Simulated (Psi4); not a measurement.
# CrH4 (SMILES [H][Cr]([H])([H])[H]): UPBE0/def2-SVP (sweep point 1)

What is the vertical ionisation energy of CrH4 at UPBE0/def2-SVP (sweep point 1)? 

Program for the calculation: Psi4 1.11.

### Step 1. The structure to begin with

CrH4: 5 atoms, total charge 0, spin state triplet. SMILES: `[H][Cr]([H])([H])[H]`. The shape comes from GFN2-xTB, which is rough for such elements, and wasn't checked as a minimum.

Bond lengths: Cr1–H2 1.553 Å, Cr1–H3 1.553 Å, Cr1–H4 1.552 Å, Cr1–H5 1.553 Å. Angles: H2–Cr1–H3 109.4°, H2–Cr1–H4 109.7°, H2–Cr1–H5 109.3°, H3–Cr1–H4 109.3°, H3–Cr1–H5 109.2°, H4–Cr1–H5 109.8°.

### Step 2. A single-point energy at UPBE0/def2-SVP (sweep point 1)

Input file input.dat:

```
memory 1.6 GB

molecule system {
  0 3
  Cr    -0.002300     0.001930     0.000380
  H      0.009710    -0.019490     1.552760
  H      1.458230     0.009740    -0.528040
  H     -0.736930     1.274070    -0.500210
  H     -0.728720    -1.266260    -0.524880
  units angstrom
  symmetry c1
}

set globals {
  reference            uks
  puream               true
  scf_type             pk
  dft_radial_points    99
  dft_spherical_points 590
  maxiter              150
}

E, wfn = energy('pbe0/def2-SVP', return_wfn=True)
```

On the command line:

```
$ psi4 -i input.dat -o output.dat -n 1
```

output.dat, shortened:

```text
[...]
  Running in c1 symmetry.
[...]
  Nuclear repulsion =   33.970233076583447
[...]
  Multiplicity = 3
[...]
  Nalpha       = 15
  Nbeta        = 13
[...]
    Number of basis functions: 51
[...]
   @UKS iter   1: -1042.94047163959613    2.82162e+00   5.00562e-02 ADIIS/DIIS
[...]
   @UKS iter  14: -1046.34793610483075   -9.50467e-09   6.68797e-07 DIIS
[...]
   @S^2 Observed:                2.234921051E+00
[...]
    Orbital Energies [Eh]
    ---------------------
    Alpha Occupied:
       1A   -216.103346     2A    -24.931978     3A    -21.195127
       4A    -21.195091     5A    -21.195047     6A     -3.031647
       7A     -1.966076     8A     -1.966029     9A     -1.965975
      10A     -0.356991    11A     -0.348611    12A     -0.348490
      13A     -0.348392    14A     -0.330699    15A     -0.330627
    Alpha Virtual:
      16A     -0.101136    17A     -0.100739    18A     -0.100448
      19A      0.040560    20A      0.185562    21A      0.185998
      22A      0.186609    23A      0.222691    24A      0.441852
      25A      0.441998    26A      0.442097    27A      0.488442
[...]
  @UKS Final Energy: -1046.34793610483075
   => Energetics <=
    Nuclear Repulsion Energy =             33.9702330765834475
    One-Electron Energy =               -1504.3381780230884033
    Two-Electron Energy =                 461.5887390722346026
    DFT Exchange-Correlation Energy =     -37.5687302305606039
    Empirical Dispersion Energy =           0.0000000000000000
    VV10 Nonlocal Energy =                  0.0000000000000000
    Total Energy =                      -1046.3479361048307510
[...]
 Multipole Moments:
 ------------------------------------------------------------------------------------
     Multipole            Electronic (a.u.)      Nuclear  (a.u.)        Total (a.u.)
 ------------------------------------------------------------------------------------
 L = 1.  Multiply by 2.5417464519 to convert [e a0] to [Debye]
 Dipole X            :         -0.0163906            0.0107660           -0.0056246
 Dipole Y            :          0.0138011           -0.0090513            0.0047497
 Dipole Z            :          0.0026968           -0.0017709            0.0009258
 Magnitude           :                                                    0.0074198
[...]
```

Run time: 8.4 s. Hardware: 1 thread of AMD EPYC 9R45 (Zen 5), shared host; peak memory 0.63 GiB.

### Step 3. The doublet cation, same level

Input file input.dat:

```
memory 1600 mb

molecule m {
  1 2
  Cr    -0.002300     0.001930     0.000380
  H      0.009710    -0.019490     1.552760
  H      1.458230     0.009740    -0.528040
  H     -0.736930     1.274070    -0.500210
  H     -0.728720    -1.266260    -0.524880
  symmetry c1
}

set {
  basis                def2-SVP
  reference            uks
  puream               true
  scf_type             pk
  dft_radial_points    99
  dft_spherical_points 590
  maxiter              150
}

E, wfn = energy("pbe0", return_wfn=True)
```

On the command line:

```
$ psi4 -n 1 input.dat output.dat
```

output.dat, shortened:

```text
[...]
  Running in c1 symmetry.
[...]
  Nuclear repulsion =   33.970233076583447
[...]
  Multiplicity = 2
[...]
  Nalpha       = 14
  Nbeta        = 13
[...]
    Number of basis functions: 51
[...]
   @UKS iter   1: -1042.75187334071234    3.01022e+00   4.82712e-02 DIIS/ADIIS
[...]
   @UKS iter  23: -1045.95728191609419   -2.15937e-09   5.80330e-07 DIIS
[...]
   @S^2 Observed:                9.674972122E-01
[...]
    Orbital Energies [Eh]
    ---------------------
    Alpha Occupied:
       1A   -216.448234     2A    -25.267745     3A    -21.539456
       4A    -21.528648     5A    -21.528635     6A     -3.339336
       7A     -2.269894     8A     -2.269697     9A     -2.269664
      10A     -0.658546    11A     -0.658410    12A     -0.635989
      13A     -0.625247    14A     -0.617234
    Alpha Virtual:
      15A     -0.450576    16A     -0.381608    17A     -0.381278
      18A     -0.371701    19A     -0.113778    20A     -0.051690
      21A     -0.051211    22A     -0.048080    23A     -0.007675
      24A      0.199298    25A      0.199427    26A      0.203874
[...]
  @UKS Final Energy: -1045.95728191609419
   => Energetics <=
    Nuclear Repulsion Energy =             33.9702330765834475
    One-Electron Energy =               -1495.4102127986379855
    Two-Electron Energy =                 452.7651373486508533
    DFT Exchange-Correlation Energy =     -37.2824395426906747
    Empirical Dispersion Energy =           0.0000000000000000
    VV10 Nonlocal Energy =                  0.0000000000000000
    Total Energy =                      -1045.9572819160944164
[...]
 Multipole Moments:
 ------------------------------------------------------------------------------------
     Multipole            Electronic (a.u.)      Nuclear  (a.u.)        Total (a.u.)
 ------------------------------------------------------------------------------------
 L = 1.  Multiply by 2.5417464519 to convert [e a0] to [Debye]
 Dipole X            :         -0.0138514            0.0107660           -0.0030854
 Dipole Y            :          0.0114893           -0.0090513            0.0024380
 Dipole Z            :          0.0022343           -0.0017709            0.0004634
 Magnitude           :                                                    0.0039596
[...]
```

It took 12 s on 1 thread of AMD EPYC 9R45 (Zen 5), shared host; peak memory 0.63 GiB.

### Step 4. Results

At UPBE0/def2-SVP (sweep point 1):

| quantity | value |
| --- | --- |
| triplet CrH4: total energy | -1046.34794 Eh |
| triplet CrH4: dipole moment | 0.02 D |
| triplet CrH4: HOMO energy (highest over α and β) | -9.00 eV |
| triplet CrH4: LUMO energy (lowest over α and β) | -2.75 eV |
| triplet CrH4: ⟨S²⟩ | 2.235 |
| doublet cation: total energy | -1045.95728 Eh |
| doublet cation: HOMO energy (highest over α and β) | -16.80 eV |
| doublet cation: LUMO energy (lowest over α and β) | -12.26 eV |
| doublet cation: ⟨S²⟩ | 0.967 |
| vertical ionisation energy (to the doublet cation) | 10.630 eV |

What this shows: Removing an electron at fixed nuclei costs 10.63 eV (1026 kJ/mol). ⟨S²⟩ (triplet CrH4) is 2.23 where a pure triplet has 2.00: the reference is spin-contaminated. ⟨S²⟩ (doublet cation) is 0.97 where a pure doublet has 0.75: the reference is spin-contaminated.
